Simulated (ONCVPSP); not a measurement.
**Cl: generating and testing an ONCV potential**

Aim: build the potential from the settings below, then test how well it stands in for the atom: other configurations, scattering, ghost states and the plane-wave cutoff that it needs.

Program: ONCVPSP 4.0.1.1 (patched build). Reference atom: LDA (Perdew-Wang 92), scalar-relativistic, spherical and spin-unpolarised. All values are calculated.

## 1. Starting point

Typed settings, in words:

```
element                 : chlorine (Cl, Z = 17)
type                    : optimised norm-conserving Vanderbilt (ONCV)
frozen core             : [Ne]
valence charge          : 7
reference configuration : 3s2 3p5
partial waves           : 3s: rc 1.10 bohr, ncon 4, nbas 8, qcut 7.5 1/bohr, local; 3p: rc 1.10 bohr, ncon 4, nbas 9, qcut 6.8 1/bohr, 2 projectors, debl 0.8 Ha
local potential         : the s channel
core correction         : Teter function, fcfact 2, rcfact 1.45
```

An earlier all-electron run gives the scale for the radii.

All-electron outer shells of the reference configuration (LDA (PZ), scalar-relativistic, ld1.x):

```json
{"shell": "2s", "level (eV)": "-251.73", "outermost node (bohr)": "0.12", "outermost maximum (bohr)": "0.36"}
{"shell": "2p", "level (eV)": "-191.63", "outermost node (bohr)": "–", "outermost maximum (bohr)": "0.30"}
{"shell": "3s", "level (eV)": "-20.69", "outermost node (bohr)": "0.56", "outermost maximum (bohr)": "1.27"}
{"shell": "3p", "level (eV)": "-8.70", "outermost node (bohr)": "0.53", "outermost maximum (bohr)": "1.43"}
```

## 2. Generation

Input file Cl.dat:

```
# ATOM AND REFERENCE CONFIGURATION
# atsym  z   nc   nv     iexc    psfile
  Cl 17.00    3    2  -001012      upf
#
#   n    l    f
    1    0    2.00
    2    0    2.00
    2    1    6.00
    3    0    2.00
    3    1    5.00
#
# PSEUDOPOTENTIAL AND OPTIMIZATION
# lmax
    1
#
#   l,   rc,      ep,       ncon, nbas, qcut
    0    1.10    0.00    4    8    7.50
    1    1.10    0.00    4    9    6.80
#
# LOCAL POTENTIAL
# lloc, lpopt,  rc(5),   dvloc0
    0    5    1.10    0.00
#
# VANDERBILT-KLEINMAN-BYLANDER PROJECTORs
# l, nproj, debl
    0    0    0.30
    1    2    0.80
#
# MODEL CORE CHARGE
# icmod, fcfact, rcfact
    3    2.00    1.45
#
# LOG DERIVATIVE ANALYSIS
# epsh1, epsh2, depsh
   -2.00    5.00    0.02
#
# OUTPUT GRID
# rlmax, drl
    6.00    0.01
#
# TEST CONFIGURATIONS
# ncnf
    4
# nvcnf
#   n    l    f
    2
    3    0    2.00
    3    1    4.00
#
    2
    3    0    2.00
    3    1    3.00
#
    2
    3    0    2.00
    3    1    2.00
#
    2
    3    0    1.00
    3    1    6.00
#
```

Run with:

```
oncvpsp.x < Cl.dat > Cl.out
```

What the program wrote to Cl.out (without the consistency checks and plot data):

```text
ONCVPSP  (Optimized Norm-Conservinng Vanderbilt PSeudopotential)
scalar-relativistic version 4.0.1.1, modified

#   n    l    f        energy (Ha)
    1    0    2.00    -1.0076402E+02
    2    0    2.00    -9.2505545E+00
    2    1    6.00    -7.0420529E+00
    3    0    2.00    -7.6043264E-01
    3    1    5.00    -3.1977735E-01

Reference configufation results
  iterations    21
  all-electron total energy (Ha)   -4.60117130D+02

Begin loop to  construct optimized pseudo wave functions
and semi-local pseudopoentials for all angular momenta

Calculating optimized projector #   1

 for l=   0

    Fraction of norm inside rc  0.232188
    Optimizing pswf for qcut=   7.50 a_B^-1,  ecut=  28.14 Ha
    Residual kinetic energy error=  4.35D-04 Ha

    Energy error per electron        Cutoff
         Ha          eV             Ha
         0.01000     0.27211       10.98
         0.00100     0.02721       16.38
         0.00010     0.00272      121.80
         0.00001     0.00027      152.80

   Wellstate for l =  1  n =  4
     eigenvalue =   0.4802
     asymptotic potential =   0.9802
     half-point radius =  4.7432

Calculating optimized projector #   1

 for l=   1

    Fraction of norm inside rc  0.157916
    Optimizing pswf for qcut=   6.78 a_B^-1,  ecut=  23.00 Ha
    Residual kinetic energy error=  5.11D-04 Ha

    Energy error per electron        Cutoff
         Ha          eV             Ha
         0.01000     0.27211        5.38
         0.00100     0.02721        8.74
         0.00010     0.00272      190.64
         0.00001     0.00027      233.09

Calculating optimized projector #   2

 for l=   1

    Fraction of norm inside rc  0.062523
    Optimizing pswf for qcut=   6.78 a_B^-1,  ecut=  23.00 Ha
    Residual kinetic energy error=  1.73D-03 Ha

    Energy error per electron        Cutoff
         Ha          eV             Ha
         0.01000     0.27211        5.29
         0.00100     0.02721       31.74
         0.00010     0.00272      155.09
         0.00001     0.00027      274.61

Construct Vanderbilt / Kleinmman-Bylander projectors

B matrix Hermiticity error, ll=   1
   1   2    3.1964E-05

  Orthonormal projector coefficients -1.1517E+02 -4.3330E+00

Model core correction analysis
  based on d2Exc/dn_idn_j

d2excae - all-electron derivatives

   -3.321812D-02   -2.801465D-02
   -2.801527D-02   -2.604452D-02

d2excps - pseudofunction derivatives with no core correction

   -3.759071D-02   -3.112576D-02
   -3.112683D-02   -2.817693D-02

rms 2nd derivative error    3.279770E-03

rmatch, rhocmatch    0.8246    3.1432

Teter function model core charge with specified parameters

d2excps - pseudofunction derivatives with core correction

   -3.498261D-02   -2.931512D-02
   -2.931581D-02   -2.691467D-02

rms 2nd derivative error    1.346586E-03

Pseudoatom total energy  -14.995056

Diagnostic tests using Vanderbilt-Kleinman-Bylander pseudopotentials
  1 or more projectors used as specified by nproj input data

   l    rcore       rmatch      e in        delta e   norm test  slope test

   0   1.1055163   1.1390821  -0.7604326  -0.0000047   1.0000032   0.9999866

   1   1.1055163   1.1390821  -0.3197774   0.0000107   1.0000504   1.0000339
   1   1.1055163   1.1390821   0.4802227   0.0000353   1.0001830   1.0001830

 Testing for bound ghosts
   n   l    E NL Schr. Eq   E Basis Diag.   E Cutoff

       1                      -40.793186    321.17  WARNING - GHOST(-)
   2   1       -0.319767       -0.240792    321.17

 Testing for highly-localized positive-energy ghosts
       l    <radius>/rc     E Basis Diag.   E Cutoff

Test configuration 0

   n   l     f        eae           eps        diff
   1   0  2.0000 -100.76402310
   2   0  2.0000   -9.25055455
   2   1  6.0000   -7.04205294
   3   0  2.0000   -0.76043264   -0.76043730   -4.67D-06
   3   1  5.0000   -0.31977735   -0.31976663    1.07D-05

    Total energies and differences
      AE_ref= -4.60117130D+02  AE_tst= -4.60117130D+02  dif=  0.00D+00
      PS_ref= -1.49950556D+01  PS_tst= -1.49950556D+01  dif=  2.49D-14
      PSP excitation error= -2.49D-14

Test configuration 1

   n   l     f        eae           eps        diff
   1   0  2.0000 -101.24470841
   2   0  2.0000   -9.72090629
   2   1  6.0000   -7.51365095
   3   0  2.0000   -1.17825660   -1.17799647    2.60D-04
   3   1  4.0000   -0.71696583   -0.71671764    2.48D-04

    Total energies and differences
      AE_ref= -4.60117130D+02  AE_tst= -4.59603778D+02  dif=  5.13D-01
      PS_ref= -1.49950556D+01  PS_tst= -1.44817542D+01  dif=  5.13D-01
      PSP excitation error=  5.08D-05

Test configuration 2

   n   l     f        eae           eps        diff
   1   0  2.0000 -101.81734296
   2   0  2.0000  -10.27348104
   2   1  6.0000   -8.06855908
   3   0  2.0000   -1.64897966   -1.64787676    1.10D-03
   3   1  3.0000   -1.16732224   -1.16621863    1.10D-03

    Total energies and differences
      AE_ref= -4.60117130D+02  AE_tst= -4.58665684D+02  dif=  1.45D+00
      PS_ref= -1.49950556D+01  PS_tst= -1.35441917D+01  dif=  1.45D+00
      PSP excitation error=  5.82D-04

Test configuration 3

   n   l     f        eae           eps        diff
   1   0  2.0000 -102.47353761
   2   0  2.0000  -10.89837443
   2   1  6.0000   -8.69703485
   3   0  2.0000   -2.16254573   -2.15959353    2.95D-03
   3   1  2.0000   -1.66166094   -1.65856440    3.10D-03

    Total energies and differences
      AE_ref= -4.60117130D+02  AE_tst= -4.57254675D+02  dif=  2.86D+00
      PS_ref= -1.49950556D+01  PS_tst= -1.21350610D+01  dif=  2.86D+00
      PSP excitation error=  2.46D-03

Test configuration 4

   n   l     f        eae           eps        diff
   1   0  2.0000 -100.81191009
   2   0  2.0000   -9.29880073
   2   1  6.0000   -7.08935939
   3   0  1.0000   -0.78438319   -0.78425465    1.29D-04
   3   1  6.0000   -0.33937984   -0.33934367    3.62D-05

    Total energies and differences
      AE_ref= -4.60117130D+02  AE_tst= -4.59674278D+02  dif=  4.43D-01
      PS_ref= -1.49950556D+01  PS_tst= -1.45522343D+01  dif=  4.43D-01
      PSP excitation error=  3.07D-05
```

Run time: 2.6 s. Hardware: 1 thread of Neoverse-V1, shared host.

Partial waves on a coarse radial grid (AE all-electron, PS pseudo):

```tsv
r (bohr)	3p AE	3p PS
0.055	-0.0858	0.0034
0.110	-0.2186	0.0132
0.165	-0.3166	0.0287
0.220	-0.3610	0.0494
0.275	-0.3561	0.0757
0.330	-0.3130	0.1078
0.385	-0.2433	0.1450
0.440	-0.1569	0.1857
0.495	-0.0616	0.2287
0.550	0.0367	0.2736
0.605	0.1337	0.3206
0.660	0.2263	0.3695
0.715	0.3127	0.4186
0.770	0.3918	0.4655
0.825	0.4627	0.5091
0.880	0.5254	0.5500
0.935	0.5799	0.5898
0.990	0.6265	0.6289
1.045	0.6656	0.6657
1.100	0.6976	0.6975
1.155	0.7231	0.7230
1.210	0.7427	0.7426
1.265	0.7569	0.7568
1.320	0.7663	0.7662
1.375	0.7714	0.7714
1.430	0.7728	0.7728
```

Densities times 4π (e/bohr³); a dash where the program caps the true core:

```tsv
r (bohr)	pseudo valence	true core	model core
0.055	0.1564	–	6.244
0.165	0.3345	–	5.919
0.275	0.6482	–	5.314
0.385	1.101	–	4.515
0.495	1.631	–	3.623
0.605	2.178	–	2.739
0.715	2.684	8.092	1.943
0.825	3.02	3.139	1.288
0.935	3.195	1.208	0.7926
1.045	3.244	0.4637	0.4483
1.155	3.087	0.1781	0.2301
1.265	2.768	0.0686	0.1051
1.375	2.385	0.02648	0.04128
```

## 3. Transferability, from the output's test configurations

The tests as a table, with energies relative to 3s2 3p5.

| valence configuration | charge | ΔE all-electron (eV) | error AE − PS (meV) |
| --- | --- | --- | --- |
| 3s2 3p4 | +1 | 13.969 | +1.4 |
| 3s2 3p3 | +2 | 39.496 | +16 |
| 3s2 3p2 | +3 | 77.891 | +67 |
| 3s1 3p6 | 0 | 12.051 | +0.8 |

## 4. Logarithmic derivatives

Taken from the files of the generation run. The phase is arctan(r·R′/R) of the radial function R, unwrapped, with energies in Ha. A pole is an energy at which the radial function vanishes at the test radius. The pseudo phase is shifted by a multiple of π to meet the all-electron one at the reference energy. Levels narrower than the energy grid can be missing from the poles. The last column is the largest difference on the grid between −0.5 and +0.5 Ha.

| channel | radius (bohr) | reference (Ha) | poles AE | poles PS | window around the reference with phases within 0.05 rad (Ha) | largest difference near zero (rad) |
| --- | --- | --- | --- | --- | --- | --- |
| s | 1.12 | -0.76 | none | none | below 4.7 | 0.009 |
| p | 1.12 | -0.32 | none | none | the whole range | 0.000 |

Phases (rad) along the scan:

```tsv
E (Ha)	s AE	s PS	p AE	p PS
-1.98	0.346	0.331	0.696	0.694
-1.62	0.135	0.126	0.558	0.556
-1.26	-0.102	-0.105	0.382	0.382
-0.90	-0.341	-0.341	0.167	0.166
-0.54	-0.558	-0.558	-0.079	-0.079
-0.18	-0.740	-0.743	-0.330	-0.330
0.18	-0.886	-0.893	-0.558	-0.558
0.54	-1.002	-1.012	-0.749	-0.749
0.90	-1.093	-1.108	-0.900	-0.900
1.26	-1.167	-1.185	-1.019	-1.019
1.62	-1.227	-1.248	-1.112	-1.113
1.98	-1.277	-1.301	-1.187	-1.188
2.34	-1.319	-1.346	-1.248	-1.249
2.70	-1.355	-1.385	-1.298	-1.300
3.06	-1.386	-1.419	-1.340	-1.343
3.42	-1.413	-1.449	-1.376	-1.380
3.78	-1.438	-1.477	-1.408	-1.413
4.14	-1.459	-1.503	-1.435	-1.442
4.50	-1.479	-1.527	-1.460	-1.468
4.86	-1.497	-1.550	-1.482	-1.492
```

## 5. Convergence and ghost test

From the same output: the cutoffs (Ha) at which the residual kinetic energy of the hardest occupied pseudo-wave falls to 1 and 0.1 mHa per electron are 16 Ha and 191 Ha.

The program's own ghost test: GHOST(-) flagged for p at -1110.0 eV; no localised positive-energy state flagged.

Cutoff (Ha) at which the first wave of each channel reaches a given error (Ha per electron):

```tsv
error	s	p
1.0e-02	11.0	5.4
3.2e-03	13.3	6.8
1.0e-03	16.4	8.7
3.2e-04	43.7	58.4
1.0e-04	121.8	190.6
3.2e-05	140.2	216.0
1.0e-05	152.8	233.1
```

## 6. Summary of results

```
                                                quantity                 value
  cutoffs for 1 and 0.1 mHa per electron, occupied waves      16 Ha and 191 Ha
                                            bound ghosts      p at -1110.04 eV
                                          GHOST(+) flags    none at low energy
                            largest test error (AE − PS)  +67 meV, for 3s2 3p2
largest phase difference near zero energy, channels read             0.009 rad
 rms error of d²Exc/dn², without and with the model core     3.28 and 1.35 mHa
```

A bound ghost (p) makes it unfit for use: electrons can fall into a state that the atom doesn't have. The worst unpolarised test, 3s2 3p2, is off by 67 meV on 77.9 eV; by total energies transferability rates as fair. That test lies far up in energy; among those under 40 eV, nearer to bonding, the largest error is 16 meV. By its cutoff, 16 Ha for the looser tolerance, it is soft on the atom. The tighter tolerance needs 191 Ha, and converged work needs a cutoff nearer that. At the looser tolerance the 3s wave is the slowest; 3p needs 9 Ha. Near zero energy the phases of the channels with partial waves agree within 0.009 rad.
